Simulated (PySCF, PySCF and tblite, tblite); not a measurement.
# C7H9N: conformers and averaged spectra

Which conformers does C7H9N (`CCc1cccnc1`) populate, and what do their averaged NMR parameters look like?

Computed with tblite 0.8.0 (tight binding) and PySCF 2.14.0 (DFT, with response routines of our own); each step states its level. Atoms count from 0 throughout.

## (1) The starting structure

17 atoms, charge 0, multiplicity 1; geometry from: MMFF94s geometry.

Bonds of the start (Å): C0–C1 1.52, C0–H10 1.09, C0–H8 1.09, C0–H9 1.11, C1–C2 1.52, C1–H11 1.08, C1–H12 1.09, C2–C3 1.40, C2–C7 1.38, C3–C4 1.39, C3–H13 1.08, C4–C5 1.38, C4–H14 1.09, C5–H15 1.09, C5–N6 1.34, C7–H16 1.09, N6–C7 1.35.

## (2) GFN2-xTB relaxation, conformer 1

Job settings and geometry (Å):

```
{"job": {"xc": "GFN2-xTB", "basis": "xTB", "kind": "relax"}, "charge": 0, "multiplicity": 1}
C     -2.218700     0.143600     0.883500
C     -1.559000    -0.160800    -0.453200
C     -0.047400    -0.176100    -0.320500
C      0.693500     0.998700    -0.514700
C      2.077500     0.945400    -0.362500
C      2.663400    -0.264900    -0.052400
N      1.978600    -1.405100     0.136900
C      0.641000    -1.331000     0.006200
H     -1.923100     1.127600     1.261300
H     -3.319700     0.143900     0.770900
H     -1.970500    -0.598600     1.644100
H     -1.864000     0.569000    -1.193800
H     -1.905200    -1.136500    -0.804200
H      0.211700     1.930500    -0.755200
H      2.679600     1.844900    -0.506700
H      3.742200    -0.347700     0.079400
H      0.113200    -2.270800     0.170900
```

The run is started by

```bash
$ OMP_NUM_THREADS=1 python ens_run.py task.json out
```

The driver reads the study from task.json and runs its stages one after another.

The log of the run:

```text
step      E/eV     max force
  0    -611.81784    1.399
  1    -611.85912    0.692
  2    -611.87020    0.199
  3    -611.87428    0.153
  4    -611.87708    0.134
  5    -611.87803    0.065
  6    -611.87858    0.075
  7    -611.87902    0.060
  8    -611.87936    0.051
  9    -611.87958    0.029
 10    -611.87958    0.029
 11    -611.87966    0.026
 12    -611.87981    0.025
 13    -611.87986    0.022
 14    -611.87998    0.020
 15    -611.88005    0.023
 16    -611.88013    0.030
 17    -611.88021    0.034
 18    -611.88031    0.026
 19    -611.88040    0.023
 20    -611.88047    0.024
 21    -611.88054    0.023
 22    -611.88060    0.022
 23    -611.88067    0.021
 24    -611.88075    0.022
 25    -611.88085    0.020
 26    -611.88093    0.020
 27    -611.88098    0.019
 28    -611.88102    0.016
 29    -611.88106    0.013
 30    -611.88109    0.013
 31    -611.88112    0.014
 32    -611.88114    0.014
 33    -611.88118    0.014
 34    -611.88121    0.017
 35    -611.88125    0.017
 36    -611.88129    0.015
 37    -611.88131    0.012
 38    -611.88134    0.013
 39    -611.88136    0.010
 40    -611.88137    0.006
 41    -611.88138    0.005
 42    -611.88138    0.006
 43    -611.88139    0.006
 44    -611.88139    0.006
 45    -611.88139    0.005
 46    -611.88140    0.005
 47    -611.88140    0.006
 48    -611.88140    0.005
 49    -611.88141    0.003
```

Gain 0.064 eV; displacement 0.04 Å root mean square.

## (3) DFT optimisation, start 1: PBE0-D3(BJ)/def2-SVP

Job settings and geometry (Å):

```
{"job": {"kind": "geom", "xc": "PBE0", "basis": "def2-SVP", "d3": "d3bj", "grid": 1, "maxiter": 40}, "charge": 0, "multiplicity": 1}
C     -2.198193     0.145661     0.890032
C     -1.556795    -0.168165    -0.463327
C     -0.061842    -0.169418    -0.344500
C      0.683903     0.990440    -0.520035
C      2.058330     0.946166    -0.357603
C      2.641225    -0.265773    -0.020386
N      1.946568    -1.377209     0.150760
C      0.636694    -1.324748    -0.006574
H     -1.877417     1.122975     1.244361
H     -3.282415     0.145413     0.805809
H     -1.906334    -0.598138     1.628063
H     -1.868556     0.581764    -1.193611
H     -1.899863    -1.146122    -0.806752
H      0.191307     1.916261    -0.785283
H      2.662767     1.830551    -0.490297
H      3.710760    -0.356224     0.117830
H      0.112863    -2.261404     0.141603
```

The log of the run:

```text
step      E/eV     max force
  0     -8879.13916   0.6930
  1     -8879.18715   0.1637
  2     -8879.18776   0.0121
```

Run time: 31 s. Hardware: 1 thread of Intel Xeon at 2.60GHz, shared host; peak memory 0.63 GiB.

The energy fell by 0.049 eV, and the atoms moved 0.04 Å (root mean square).

## (4) Shieldings, conformer 1: WP04/pcSseg-1 in chloroform

Job settings and geometry (Å):

```
{"job": {"xc": "WP04", "basis": "pcSseg-1", "solvent": "chloroform", "kind": "nmr", "pop": true}, "charge": 0, "multiplicity": 1}
C     -2.232448     0.161412     0.887985
C     -1.555533    -0.178790    -0.437656
C     -0.055924    -0.173124    -0.337761
C      0.693800     0.994303    -0.503936
C      2.076359     0.948070    -0.353255
C      2.668820    -0.273982    -0.036459
N      1.974599    -1.396921     0.124252
C      0.655426    -1.338672    -0.023997
H     -1.929787     1.158926     1.242851
H     -3.328845     0.153908     0.789132
H     -1.955816    -0.563809     1.669061
H     -1.871699     0.541297    -1.210538
H     -1.892867    -1.170463    -0.780669
H      0.193815     1.934799    -0.755629
H      2.688989     1.843268    -0.481644
H      3.755469    -0.346331     0.090203
H      0.108644    -2.281860     0.108149
```

The log of the run:

```text
coarse grid: 14248 points
cycle   1  E = -334.7744262211  dE =  9.493e-01  |g| = 6.381e-01  |ddm| = 3.919e+00
cycle   2  E = -334.7255604548  dE =  4.887e-02  |g| = 7.887e-01  |ddm| = 1.474e+00
cycle   3  E = -334.8765564728  dE = -1.510e-01  |g| = 1.465e-01  |ddm| = 8.249e-01
cycle   4  E = -334.8807037671  dE = -4.147e-03  |g| = 4.805e-02  |ddm| = 1.291e-01
cycle   5  E = -334.8811716176  dE = -4.679e-04  |g| = 1.663e-02  |ddm| = 5.587e-02
cycle   6  E = -334.8812381873  dE = -6.657e-05  |g| = 6.120e-03  |ddm| = 2.008e-02
cycle   7  E = -334.8812476057  dE = -9.418e-06  |g| = 1.291e-03  |ddm| = 5.436e-03
final grid: 137800 points
cycle   8  E = -334.9528868684  dE = -6.697e-05  |g| = 8.502e-03  |ddm| = 5.186e-02
cycle   9  E = -334.9528771984  dE =  9.670e-06  |g| = 1.067e-02  |ddm| = 1.629e-02
cycle  10  E = -334.9529049805  dE = -2.778e-05  |g| = 1.756e-03  |ddm| = 9.030e-03
cycle  11  E = -334.9529056973  dE = -7.168e-07  |g| = 4.459e-04  |ddm| = 1.803e-03
cycle  12  E = -334.9529057398  dE = -4.251e-08  |g| = 1.605e-04  |ddm| = 5.290e-04
cycle  13  E = -334.9529057462  dE = -6.355e-09  |g| = 3.750e-05  |ddm| = 1.625e-04
cycle  14  E = -334.9529057465  dE = -2.926e-10  |g| = 1.610e-05  |ddm| = 3.896e-05
converged SCF energy = -334.9529057465

GIAO shielding tensors (ppm)
atom      isotropic    diamagn.    paramagn.     s11        s22        s33       span
  0 C      150.542     247.660     -97.117    140.074    140.981    170.572     30.498
  1 C      140.905     248.273    -107.367    132.219    132.921    157.576     25.358
  2 C       26.126     264.610    -238.484    -73.618     -9.343    161.338    234.956
  3 C       30.006     253.345    -223.339    -80.458     13.226    157.249    237.708
  4 C       43.739     258.277    -214.538    -69.823     38.375    162.666    232.490
  5 C       19.490     252.978    -233.488    -90.280     14.703    134.047    224.327
  6 N      -93.455     332.239    -425.693   -379.552   -180.796    279.984    659.535
  7 C       16.669     252.684    -236.016    -90.334     17.921    122.418    212.752
  8 H       30.488      31.219      -0.731     26.348     29.878     35.237      8.889
  9 H       30.187      27.165       3.022     26.754     26.850     36.958     10.204
 10 H       30.491      30.892      -0.401     26.519     29.663     35.291      8.772
 11 H       29.077      31.162      -2.085     25.270     28.231     33.729      8.459
 12 H       29.029      30.995      -1.967     25.189     28.028     33.869      8.680
 13 H       24.070      34.034      -9.964     20.719     22.566     28.926      8.206
 14 H       24.423      30.611      -6.188     21.658     23.861     27.751      6.093
 15 H       23.220      28.203      -4.983     19.483     23.380     26.797      7.314
 16 H       23.212      32.675      -9.463     19.196     21.787     28.653      9.457
```

It took 33 s on 1 thread of Intel Xeon at 2.60GHz, shared host; peak memory 1.1 GiB.

In short: HOMO -8.45 eV, LUMO -2.85 eV; dipole 3.18 D.

Orbitals, density, ELF and potential are computed afterwards from the orbital file.

Frontier orbitals at WP04/pcSseg-1, with the share of their density that lies nearest to each atom:

```
orbital  energy (eV)                                   lies on
   HOMO        -8.45       C2, C5, C7 about 22 % each; C4 14 %
   LUMO        -2.85  C3 26 %; N6 25 %; C5, C7 about 10 % each
```

ELF in a plane through or near 7 of the atoms.

Ten even steps from '0' (0.00) to '9' (1.00):
```
0000000000000000000000000000
0000000000000000000000000000
0000000000000000000000000000
0000000000003420000000000000
0000002740019992000000000000
0000039994039994000000000000
0000039996249991000000000000
0000005983753630000013300000
0000000532763751243259940000
0000232697337538578579970000
0002798546105238568459960000
0003998567546973342102200000
0000564376686240021000000000
0000000387674996000000000000
0000000699727999000000000000
0000000578405999100000000000
0000000033101897000000000000
0000000000000000000000000000
0000000000000000000000000000
0000000000000000000000000000
```
The map spans 12.6 Å across and 9.7 Å up, centred on the molecule. Atoms in the plane (x, y in Å): C2 (0.0, -0.1), C3 (-0.8, 1.0), C4 (-2.1, 0.9), N6 (-1.9, -1.5), C7 (-0.6, -1.4), H13 (-0.4, 2.0), H16 (0.0, -2.3).

log10 of the density (e/Å³) in the same plane.

Ten even steps from '0' (-4.0) to '9' (2.0):
```
0000000000000000000000000000
0000000000000000000000000000
0000000000001100000000000000
0000001222123321000000000000
0000012333334443110000000000
0000134554456654222211000000
0000234666556654333322110000
0001234667678654444443321000
0001234669778665555554431000
0002345666666776666665432000
0013455666556776666655432000
0013455666666765555544321000
0002345567779765444432210000
0001233567767765333221000000
0000123456656665322110000000
0000002344444554210000000000
0000001233333443210000000000
0000000011111221000000000000
0000000000000000000000000000
0000000000000000000000000000
```
The map spans 12.6 Å across and 9.7 Å up, centred on the molecule. Atoms in the plane (x, y in Å): C2 (0.0, -0.1), C3 (-0.8, 1.0), C4 (-2.1, 0.9), N6 (-1.9, -1.5), C7 (-0.6, -1.4), H13 (-0.4, 2.0), H16 (0.0, -2.3).

On the surface of density 0.002 e/bohr³ the electrostatic potential runs from -2.10 V near N6 to 1.13 V near H13.

## (5) Single-point energy, conformer 1: CAM-B3LYP/def2-TZVP in chloroform

The job, as its differences from that of step 4:

```diff
@@ -1,2 +1,2 @@
-{"job": {"xc": "WP04", "basis": "pcSseg-1", "solvent": "chloroform", "kind": "nmr", "pop": true}, "charge": 0, "multiplicity": 1}
+{"job": {"xc": "CAM-B3LYP", "basis": "def2-TZVP", "solvent": "chloroform", "kind": "sp"}, "charge": 0, "multiplicity": 1}
 C     -2.232448     0.161412     0.887985
```

The log of the run:

```text
coarse grid: 14248 points
cycle   1  E = -326.8276948970  dE =  1.359e+00  |g| = 3.529e-01  |ddm| = 3.272e+00
cycle   2  E = -326.8409905389  dE = -1.330e-02  |g| = 3.180e-01  |ddm| = 8.864e-01
cycle   3  E = -326.8611024983  dE = -2.011e-02  |g| = 6.370e-02  |ddm| = 3.389e-01
cycle   4  E = -326.8617593938  dE = -6.569e-04  |g| = 3.153e-02  |ddm| = 1.256e-01
cycle   5  E = -326.8619816789  dE = -2.223e-04  |g| = 6.126e-03  |ddm| = 2.680e-02
cycle   6  E = -326.8619909767  dE = -9.298e-06  |g| = 1.978e-03  |ddm| = 1.568e-02
final grid: 137800 points
cycle   7  E = -326.8526199464  dE = -4.909e-05  |g| = 4.205e-03  |ddm| = 7.511e-02
cycle   8  E = -326.8526205776  dE = -6.312e-07  |g| = 3.855e-03  |ddm| = 8.024e-03
cycle   9  E = -326.8526241407  dE = -3.563e-06  |g| = 4.796e-04  |ddm| = 2.675e-03
cycle  10  E = -326.8526241853  dE = -4.462e-08  |g| = 2.388e-04  |ddm| = 7.222e-04
cycle  11  E = -326.8526241987  dE = -1.338e-08  |g| = 6.531e-05  |ddm| = 3.396e-04
cycle  12  E = -326.8526241996  dE = -8.744e-10  |g| = 1.878e-05  |ddm| = 7.576e-05
converged SCF energy = -326.8526241996
```

It took 29 s on 1 thread of Intel Xeon at 2.60GHz, shared host; peak memory 1.5 GiB.

This run: HOMO -8.48 eV, LUMO 0.35 eV; dipole 3.20 D.

## (6) Couplings, conformer 1: B3LYP/pcSseg-1+pcJ-1

The job, as its differences from that of step 5:

```diff
@@ -1,2 +1,2 @@
-{"job": {"xc": "CAM-B3LYP", "basis": "def2-TZVP", "solvent": "chloroform", "kind": "sp"}, "charge": 0, "multiplicity": 1}
+{"job": {"xc": "B3LYP", "basis": {"default": "pcSseg-1", "H": "pcJ-1"}, "nuclei": ["H", "F", "P", "Si", "B"], "kind": "j"}, "charge": 0, "multiplicity": 1}
 C     -2.232448     0.161412     0.887985
```

The log of the run:

```text
coarse grid: 14248 points
cycle   1  E = -326.7809482298  dE =  1.057e+00  |g| = 4.285e-01  |ddm| = 3.560e+00
cycle   2  E = -326.7650831687  dE =  1.587e-02  |g| = 5.166e-01  |ddm| = 1.053e+00
cycle   3  E = -326.8303662382  dE = -6.528e-02  |g| = 8.518e-02  |ddm| = 5.659e-01
cycle   4  E = -326.8314277829  dE = -1.062e-03  |g| = 4.487e-02  |ddm| = 8.720e-02
cycle   5  E = -326.8318585968  dE = -4.308e-04  |g| = 1.283e-02  |ddm| = 5.777e-02
cycle   6  E = -326.8318987369  dE = -4.014e-05  |g| = 4.950e-03  |ddm| = 1.824e-02
cycle   7  E = -326.8319048832  dE = -6.146e-06  |g| = 7.693e-04  |ddm| = 4.430e-03
final grid: 137800 points
cycle   8  E = -326.8959558746  dE = -4.551e-05  |g| = 6.084e-03  |ddm| = 3.362e-02
cycle   9  E = -326.8959513162  dE =  4.558e-06  |g| = 7.509e-03  |ddm| = 1.236e-02
cycle  10  E = -326.8959650974  dE = -1.378e-05  |g| = 1.225e-03  |ddm| = 7.034e-03
cycle  11  E = -326.8959654336  dE = -3.362e-07  |g| = 3.641e-04  |ddm| = 1.456e-03
cycle  12  E = -326.8959654633  dE = -2.977e-08  |g| = 1.237e-04  |ddm| = 4.866e-04
cycle  13  E = -326.8959654672  dE = -3.827e-09  |g| = 2.482e-05  |ddm| = 1.307e-04
cycle  14  E = -326.8959654673  dE = -1.353e-10  |g| = 9.333e-06  |ddm| = 2.725e-05
converged SCF energy = -326.8959654673

Indirect spin-spin couplings (Hz)
  i      j    bonds     total        FC       PSO       DSO        SD
  8 H    9 H    2    -13.833   -13.682     2.396    -2.548         -
  8 H   10 H    2    -14.419   -14.295     2.236    -2.361         -
  8 H   11 H    3      4.620     4.706     0.390    -0.476         -
  8 H   12 H    3     16.760    17.146     2.353    -2.739         -
  8 H   13 H    5      0.214     0.044    -0.967     1.137         -
  9 H   10 H    2    -13.884   -13.728     2.397    -2.553         -
  9 H   11 H    3      4.052     4.154     0.342    -0.444         -
  9 H   12 H    3      3.970     4.074     0.345    -0.449         -
  9 H   13 H    5     -0.196    -0.098     0.545    -0.642         -
  9 H   15 H    7     -0.316    -0.159     0.778    -0.936         -
  9 H   16 H    5     -0.247    -0.154     0.532    -0.626         -
 10 H   11 H    3     16.777    17.162     2.357    -2.742         -
 10 H   12 H    3      4.693     4.778     0.367    -0.452         -
 10 H   14 H    6     -0.192    -0.043     0.642    -0.790         -
 10 H   16 H    5      0.192     0.044    -0.856     1.004         -
 11 H   12 H    2    -14.257   -14.229     1.882    -1.909         -
 11 H   13 H    4     -0.434    -0.649    -1.275     1.490         -
 11 H   15 H    6     -0.583    -0.383     0.938    -1.137         -
 11 H   16 H    4     -0.718    -0.529     1.162    -1.351         -
 12 H   13 H    4     -0.607    -0.397     1.223    -1.432         -
 12 H   14 H    5      0.248     0.457     1.068    -1.277         -
 12 H   15 H    6     -0.517    -0.312     0.927    -1.133         -
 12 H   16 H    4     -0.254    -0.521    -1.462     1.730         -
 13 H   14 H    3      8.508     8.738     0.156    -0.387         -
 13 H   15 H    4      1.355     1.664     1.511    -1.819         -
 13 H   16 H    4      2.105     2.424     1.588    -1.907         -
 14 H   15 H    3      5.303     5.502     0.224    -0.423         -
 14 H   16 H    5      0.683     1.016     1.551    -1.885         -
 15 H   16 H    4     -1.050    -0.685     1.612    -1.977         -
```

It took 32 s on 1 thread of Intel Xeon at 2.60GHz, shared host; peak memory 1 GiB.

Key values: HOMO -7.00 eV, LUMO -0.90 eV; dipole 2.47 D.

## (7) Averages: properties at WP04/pcSseg-1 in chloroform

Job settings and geometry (Å):

```
{"job": {"study": "conf", "smiles": "CCc1cccnc1", "search": {"seed": 6303, "n_embed": 90, "ff_keep": 14, "window": 3.0, "nmax": 8, "temps": [150, 200, 250, 298.15, 400], "t_ref": 298.15, "order": 0.001, "geom": true}, "level": {"nmr": {"xc": "WP04", "basis": "pcSseg-1", "solvent": "chloroform"}, "sp": {"xc": "CAM-B3LYP", "basis": "def2-TZVP", "solvent": "chloroform"}, "j": {"xc": "B3LYP", "basis": {"default": "pcSseg-1", "H": "pcJ-1"}, "nuclei": ["H", "F", "P", "Si", "B"], "top": 4}}, "kind": "conf"}, "charge": 0, "multiplicity": 1}
C     -2.232448     0.161412     0.887985
C     -1.555533    -0.178790    -0.437656
C     -0.055924    -0.173124    -0.337761
C      0.693800     0.994303    -0.503936
C      2.076359     0.948070    -0.353255
C      2.668820    -0.273982    -0.036459
N      1.974599    -1.396921     0.124252
C      0.655426    -1.338672    -0.023997
H     -1.929787     1.158926     1.242851
H     -3.328845     0.153908     0.789132
H     -1.955816    -0.563809     1.669061
H     -1.871699     0.541297    -1.210538
H     -1.892867    -1.170463    -0.780669
H      0.193815     1.934799    -0.755629
H      2.688989     1.843268    -0.481644
H      3.755469    -0.346331     0.090203
H      0.108644    -2.281860     0.108149
```

The log of the run:

```text
conformer  sym    E(xTB)   E(DFT)   G(298.15 K)  weight  dipole/D
    1     C1      0.000    0.000    0.000   1.0000    3.197

mean shielding (ppm) by class
class atoms           150 K      200 K      250 K   298.15 K      400 K
  0 C  0            150.542    150.542    150.542    150.542    150.542
  1 C  1            140.905    140.905    140.905    140.905    140.905
  2 C  2             26.126     26.126     26.126     26.126     26.126
  3 C  3             30.006     30.006     30.006     30.006     30.006
  4 C  4             43.739     43.739     43.739     43.739     43.739
  5 C  5              19.49      19.49      19.49      19.49      19.49
  6 N  6            -93.455    -93.455    -93.455    -93.455    -93.455
  7 C  7             16.669     16.669     16.669     16.669     16.669
  8 H  8,9,10        30.389     30.389     30.389     30.389     30.389
  9 H  11,12         29.053     29.053     29.053     29.053     29.053
 10 H  13             24.07      24.07      24.07      24.07      24.07
 11 H  14            24.424     24.424     24.424     24.424     24.424
 12 H  15             23.22      23.22      23.22      23.22      23.22
 13 H  16            23.212     23.212     23.212     23.212     23.212
```

The search (ETKDG and KDG, MMFF94s, GFN2-xTB) embedded 90 structures, kept 1 distinct ones after the force field and 1 after xTB; 1 was carried on (window 3.0 kcal/mol at the search's own energies). Energies: CAM-B3LYP/def2-TZVP in chloroform with D3(BJ).

The conformers at 298 K:

```
no.  group  mirror pair  ΔE xTB  ΔE DFT    ΔG  weight (%)  μ (D)  C0–C1–C2–C3 (°)     A, B, C (GHz)
  1     C1          yes    0.00    0.00  0.00       100.0   3.20              -86  4.66, 1.49, 1.24
```

Energies in kcal/mol. ΔG holds xTB vibrations and rotation, symmetry numbers and mirror pairs.

Shifts against references run at the same level ($^{15}$N NH3 249.6, $^{1}$H TMS 31.55, $^{13}$C TMS 173.1 ppm of shielding), by class of atoms, at 298 K:

```
      atoms                                         environment  average
         C7                 aromatic CH next to a ring nitrogen    156.4
         C5                 aromatic CH next to a ring nitrogen    153.6
         C2                         substituted aromatic carbon    147.0
         C3                                         aromatic CH    143.1
         C4                                         aromatic CH    129.4
         C1                         sp3 CH2 on an aromatic ring     32.2
         C0                                       methyl carbon     22.6
        H16  hydrogen on an aromatic CH next to a ring nitrogen     8.34
        H15  hydrogen on an aromatic CH next to a ring nitrogen     8.33
        H13                          hydrogen on an aromatic CH     7.48
        H14                          hydrogen on an aromatic CH     7.12
   H11, H12          hydrogen on an sp3 CH2 on an aromatic ring     2.49
H8, H9, H10                         hydrogen on a methyl carbon     1.16
         N6                         pyridine-type ring nitrogen    343.1
```

Couplings (Hz, B3LYP/pcSseg-1+pcJ-1; one pair named for each class, the eight largest averages at most for each number of bonds), from conformers that hold 100 % of the weight:

```
   pair  bonds  average
H11–H12      2    -14.3
  H8–H9      2    -14.1
H13–H14      3      8.5
 H8–H11      3      8.5
H14–H15      3      5.3
H13–H16      4      2.1
H13–H15      4      1.4
H15–H16      4     -1.1
H11–H13      4     -0.5
```

Effective distances for nuclear Overhauser effects, ⟨r⁻⁶⟩^(−1/6) as a mean over all pairs of two classes, so longer than the nearest pair where a class holds remote atoms (Å): H14···H15 2.50; H13···H14 2.51; H8···H11 2.63; H11···H16 2.72; H11···H13 2.80; H8···H13 3.47; H8···H16 3.56.

## (8) Summary of results

| quantity | value |
| --- | --- |
| conformers | 1; the first in weight is no. 1 (C1), 100 % at 298 K |
| root-mean-square dipole | 3.20 D |
| averaged $^{13}$C shifts (WP04/pcSseg-1 in chloroform) | 156.4, 153.6, 147.0, 143.1, 129.4, 32.2, 22.6 ppm |
| averaged $^{1}$H shifts (WP04/pcSseg-1 in chloroform) | 8.34, 8.33, 7.48, 7.12, 2.49, 1.16 ppm |

The search found one conformer in the window, so the averages are its own values.
